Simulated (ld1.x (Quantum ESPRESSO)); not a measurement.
# Hafnium: generating and testing an ultrasoft potential

Do these settings give a usable potential? It is generated, then checked for transferability, scattering, ghosts and hardness.

Method: ld1.x (Quantum ESPRESSO) 7.5, PBE, scalar-relativistic.

**1. The design**

Typed settings, in words:

| Property | Result |
| --- | --- |
| element | hafnium (Hf, Z = 72) |
| type | ultrasoft |
| frozen core | [Kr] 4d10 |
| valence charge | 26 |
| reference configuration | 4f13 5s2 5p6 5d3 6s2 6p0 |
| partial waves | 5s (bound): rcut 2.00, rcutus 2.20 bohr; 6s (bound): rcut 2.00, rcutus 2.20 bohr; 5p (bound): rcut 1.80, rcutus 2.50 bohr; 6p (bound, empty): rcut 1.80, rcutus 2.50 bohr; 5d (bound): rcut 1.90, rcutus 2.45 bohr; 5d channel at 4.9 Ry: rcut 1.90, rcutus 2.45 bohr; 4f (bound): rcut 0.75, rcutus 0.80 bohr; 4f channel at 0.75 Ry: rcut 0.75, rcutus 0.80 bohr |
| local potential | all-electron potential smoothed inside 1.05 bohr (lloc = -1) |
| core correction | not asked for |
| augmentation charge | built from norm-conserving waves at rcut, not smoothed further |

**2. The generation run**

File Hf.in:

```
 &input
   title='Hf', zed=72., rel=1, dft='PBE', iswitch=3,
   config='[Xe] 4f13 5d3 6s2 6p0',
   nld=4, rlderiv=2.70, eminld=-7.0, emaxld=5.0, deld=0.02
 /
 &inputp
   pseudotype=3, tm=.true., lloc=-1, rcloc=1.05,
   nlcc=.false.,
   file_pseudopw='Hf.UPF', file_wfcaegen='ae.wfc', file_wfcncgen='nc.wfc', file_beta='beta', file_chi='chi', file_wfcusgen='us.wfc'
 /
8
5S  1  0   2.00   0.00  2.00  2.20  0.0
6S  2  0   2.00   0.00  2.00  2.20  0.0
5P  2  1   6.00   0.00  1.80  2.50  0.0
6P  3  1   0.00   0.00  1.80  2.50  0.0
5D  3  2   3.00   0.00  1.90  2.45  0.0
5D  3  2   0.00   4.90  1.90  2.45  0.0
4F  4  3  13.00   0.00  0.75  0.80  0.0
4F  4  3   0.00   0.75  0.75  0.80  0.0
 &test
   configts(1)='4f13 5s2 5p6 5d3 6s2 6p0'
 /
```

Started as:

```sh
$ ld1.x < Hf.in > Hf.out
```

Output in Hf.out (without the banner and most projector matrices):

```text
     Program LD1 v.7.5
     --------------------------- All-electron run ----------------------------

     Hf
     scalar relativistic calculation

     atomic number is 72.00
     dft =PBE   lsd =0 sic =0 latt =0  beta=0.20 tr2=1.0E-14
     Exchange-correlation= PBE
                           (   1   4   3   4   0   0   0)
     mesh =1271 r(mesh) =  99.31870 a.u. xmin = -7.00 dx = 0.01250
     1 Ry =  13.60569312 eV, c = 137.03599908

     n l     nl                  e(Ry)          e(Ha)          e(eV)
     1 0     1S 1( 2.00)     -4799.2147     -2399.6073    -65296.6423
     2 0     2S 1( 2.00)      -821.2987      -410.6494    -11174.3381
     2 1     2P 1( 6.00)      -721.1616      -360.5808     -9811.9032
     3 0     3S 1( 2.00)      -187.7212       -93.8606     -2554.0770
     3 1     3P 1( 6.00)      -157.8115       -78.9057     -2147.1344
     4 0     4S 1( 2.00)       -38.3575       -19.1787      -521.8802
     4 1     4P 1( 6.00)       -28.5297       -14.2649      -388.1665
     3 2     3D 1(10.00)      -122.4283       -61.2141     -1665.7214
     5 0     5S 1( 2.00)        -5.2215        -2.6108       -71.0427
     5 1     5P 1( 6.00)        -2.8393        -1.4197       -38.6310
     4 2     4D 1(10.00)       -15.8334        -7.9167      -215.4247
     4 3     4F 1(13.00)        -1.8096        -0.9048       -24.6215
     5 2     5D 1( 3.00)        -0.2725        -0.1363        -3.7080
     6 0     6S 1( 2.00)        -0.3920        -0.1960        -5.3338
     6 1     6P 1( 0.00)        -0.1019        -0.0510        -1.3869

     final scf error:  8.6E-15 reached in  22 iterations

     Etot =  -30155.154108 Ry,  -15077.577054 Ha, -410281.772868 eV

     Ekin =   33045.929747 Ry,   16522.964874 Ha,  449612.779107 eV
     Encl =  -74357.911428 Ry,  -37178.955714 Ha,-1011690.924156 eV
     Eh   =   11770.969763 Ry,    5885.484881 Ha,  160152.202349 eV
     Exc  =    -614.142190 Ry,    -307.071095 Ha,   -8355.830169 eV

     normalization and overlap integrals

     s(1S/1S) =  1.000000  <r> =   0.0190  <r2> =    0.0005  r(max) =   0.0120
     s(2S/2S) =  1.000000  <r> =   0.0804  <r2> =    0.0076  r(max) =   0.0679
     s(2P/2P) =  1.000000  <r> =   0.0717  <r2> =    0.0063  r(max) =   0.0556
     s(3S/3S) =  1.000000  <r> =   0.2087  <r2> =    0.0498  r(max) =   0.1917
     s(3P/3P) =  1.000000  <r> =   0.2085  <r2> =    0.0504  r(max) =   0.1893
     s(4S/4S) =  1.000000  <r> =   0.4676  <r2> =    0.2468  r(max) =   0.4375
     s(4P/4P) =  1.000000  <r> =   0.4966  <r2> =    0.2806  r(max) =   0.4599
     s(3D/3D) =  1.000000  <r> =   0.1890  <r2> =    0.0419  r(max) =   0.1550
     s(5S/5S) =  1.000000  <r> =   1.1185  <r2> =    1.4068  r(max) =   1.0109
     s(5P/5P) =  1.000000  <r> =   1.3124  <r2> =    1.9567  r(max) =   1.1455
     s(4D/4D) =  1.000000  <r> =   0.5329  <r2> =    0.3292  r(max) =   0.4716
     s(4F/4F) =  1.000000  <r> =   0.6516  <r2> =    0.5398  r(max) =   0.4486
     s(5D/5D) =  1.000000  <r> =   2.2605  <r2> =    6.3150  r(max) =   1.6053
     s(6S/6S) =  1.000000  <r> =   3.3428  <r2> =   12.7606  r(max) =   2.8175
     s(6P/6P) =  1.000000  <r> =   4.9938  <r2> =   29.2099  r(max) =   3.8994

     ------------------------ End of All-electron run ------------------------

     --------------------- Generating US pseudopotential ---------------------

      Generating local potential from pseudized AE potential:
      Matching radius rcloc =   1.0500

      Local pseudo, rcloc= 1.050 Estimated cut-off energy=    22.51 Ry

      Wfc   5S  rcut= 2.010  Using Troullier-Martins method
      Wfc-us  5S rcutus= 2.222  Estimated cut-off energy=    11.80 Ry

      Wfc   6S  rcut= 2.010  Using Troullier-Martins method
      Wfc-us  6S rcutus= 2.222  Estimated cut-off energy=    24.03 Ry

      Wfc   5P  rcut= 1.819  Using Troullier-Martins method
      Wfc-us  5P rcutus= 2.518  Estimated cut-off energy=    13.94 Ry

      Wfc   6P  rcut= 1.819  Using Troullier-Martins method
      Wfc-us  6P rcutus= 2.518  Estimated cut-off energy=    26.14 Ry

      Wfc   5D  rcut= 1.912  Using Troullier-Martins method
      Wfc-us  5D rcutus= 2.456  Estimated cut-off energy=    19.08 Ry

      Wfc   5D  rcut= 1.912  Using Troullier-Martins method
      Wfc-us  5D rcutus= 2.456  Estimated cut-off energy=    19.84 Ry

      Wfc   4F  rcut= 0.758  Using Troullier-Martins method
      Wfc-us  4F rcutus= 0.797  Estimated cut-off energy=   247.81 Ry

      Wfc   4F  rcut= 0.758  Using Troullier-Martins method
      Wfc-us  4F rcutus= 0.797  Estimated cut-off energy=   267.14 Ry

     ------------------- End of pseudopotential generation -------------------

     [... the all-electron block is printed once more ...]


     Computing logarithmic derivative in   2.69690

       Warning: n=1, l=0 expected 0 nodes, found 1
       Setting wfc to zero for this iteration
       (This warning will only be printed once per wavefunction)

       Warning: n=2, l=1 expected 0 nodes, found 1
       Setting wfc to zero for this iteration
       (This warning will only be printed once per wavefunction)

       Warning: n=4, l=3 expected 0 nodes, found 1
       Setting wfc to zero for this iteration
       (This warning will only be printed once per wavefunction)

       Warning: n=3, l=1 expected 1 nodes, found 2
       Setting wfc to zero for this iteration
       (This warning will only be printed once per wavefunction)

       Zero norm: self consistency problem; state:  6 (l=  1, j=0.0)
     Computing logarithmic derivative in   2.69690
     Computing the partial wave expansion
     R is outside the sphere for l=    0 j= 0.00
     R is outside the sphere for l=    0 j= 0.00
     R is outside the sphere for l=    1 j= 0.00
     R is outside the sphere for l=    1 j= 0.00
     R is outside the sphere for l=    2 j= 0.00
     R is outside the sphere for l=    2 j= 0.00
     R is outside the sphere for l=    3 j= 0.00
     R is outside the sphere for l=    3 j= 0.00

     ---------------------- Testing the pseudopotential ----------------------

     Hf
     scalar relativistic calculation

     atomic number is 72.00   valence charge is 26.00
     dft =PBE   lsd =0 sic =0 latt =0  beta=0.20 tr2=1.0E-14
     mesh =1271 r(mesh) =  99.31870 xmin = -7.00 dx = 0.01250

     n l     nl             e AE (Ry)        e PS (Ry)    De AE-PS (Ry)
     4 3     4F   1(13.00)       -1.80965       -2.00836        0.19871  !
     1 0     5S   1( 2.00)       -5.22154       -5.41116        0.18962  !
     2 1     5P   1( 6.00)       -2.83933       -3.02198        0.18265  !
     3 2     5D   1( 3.00)       -0.27254       -0.41452        0.14199  !
     2 0     6S   1( 2.00)       -0.39203       -0.29636       -0.09567  !
     3 1     6P   1( 0.00)       -0.10194       -0.10194        0.00000

     eps = 6.9E-15  iter = 25

     Etot =  -30155.154108 Ry,  -15077.577054 Ha, -410281.772868 eV
     Etotps =  -605.442379 Ry,    -302.721190 Ha,   -8237.463217 eV

     Ekin =     333.570548 Ry,     166.785274 Ha,    4538.458505 eV
     Encl =   -1546.484673 Ry,    -773.242337 Ha,  -21040.995882 eV
     Ehrt =     563.801535 Ry,     281.900768 Ha,    7670.910668 eV
     Ecxc =     -50.013838 Ry,     -25.006919 Ha,    -680.472933 eV
     Epseu=      93.684049 Ry,      46.842025 Ha,    1274.636424 eV

     ---------------------- End of pseudopotential test ----------------------
```

Wall time 2.6 s (1 thread of Neoverse-V2, shared host). This counts the later configuration tests of the new file too.

All-electron and pseudo partial waves u(r) = r·R(r), from the program's wave files:

| r (bohr) | 6p AE | 6p PS |
| --- | --- | --- |
| 0.125 | 0.0664 | 0.0266 |
| 0.250 | -0.0170 | 0.1019 |
| 0.375 | -0.1141 | 0.2137 |
| 0.500 | -0.0670 | 0.3441 |
| 0.625 | 0.0355 | 0.4722 |
| 0.750 | 0.1256 | 0.5781 |
| 0.875 | 0.1797 | 0.6456 |
| 1.000 | 0.1971 | 0.6652 |
| 1.125 | 0.1850 | 0.6346 |
| 1.250 | 0.1520 | 0.5591 |
| 1.375 | 0.1059 | 0.4496 |
| 1.500 | 0.0525 | 0.3207 |
| 1.625 | -0.0037 | 0.1870 |
| 1.750 | -0.0599 | 0.0616 |
| 1.875 | -0.1140 | -0.0467 |
| 2.000 | -0.1650 | -0.1342 |
| 2.125 | -0.2122 | -0.2016 |
| 2.250 | -0.2553 | -0.2531 |
| 2.375 | -0.2940 | -0.2939 |
| 2.500 | -0.3286 | -0.3286 |
| 2.625 | -0.3591 | -0.3591 |
| 2.750 | -0.3857 | -0.3857 |
| 2.875 | -0.4085 | -0.4085 |
| 3.000 | -0.4279 | -0.4279 |
| 3.125 | -0.4440 | -0.4440 |
| 3.250 | -0.4571 | -0.4571 |

(Continued in part 2 of 2.)
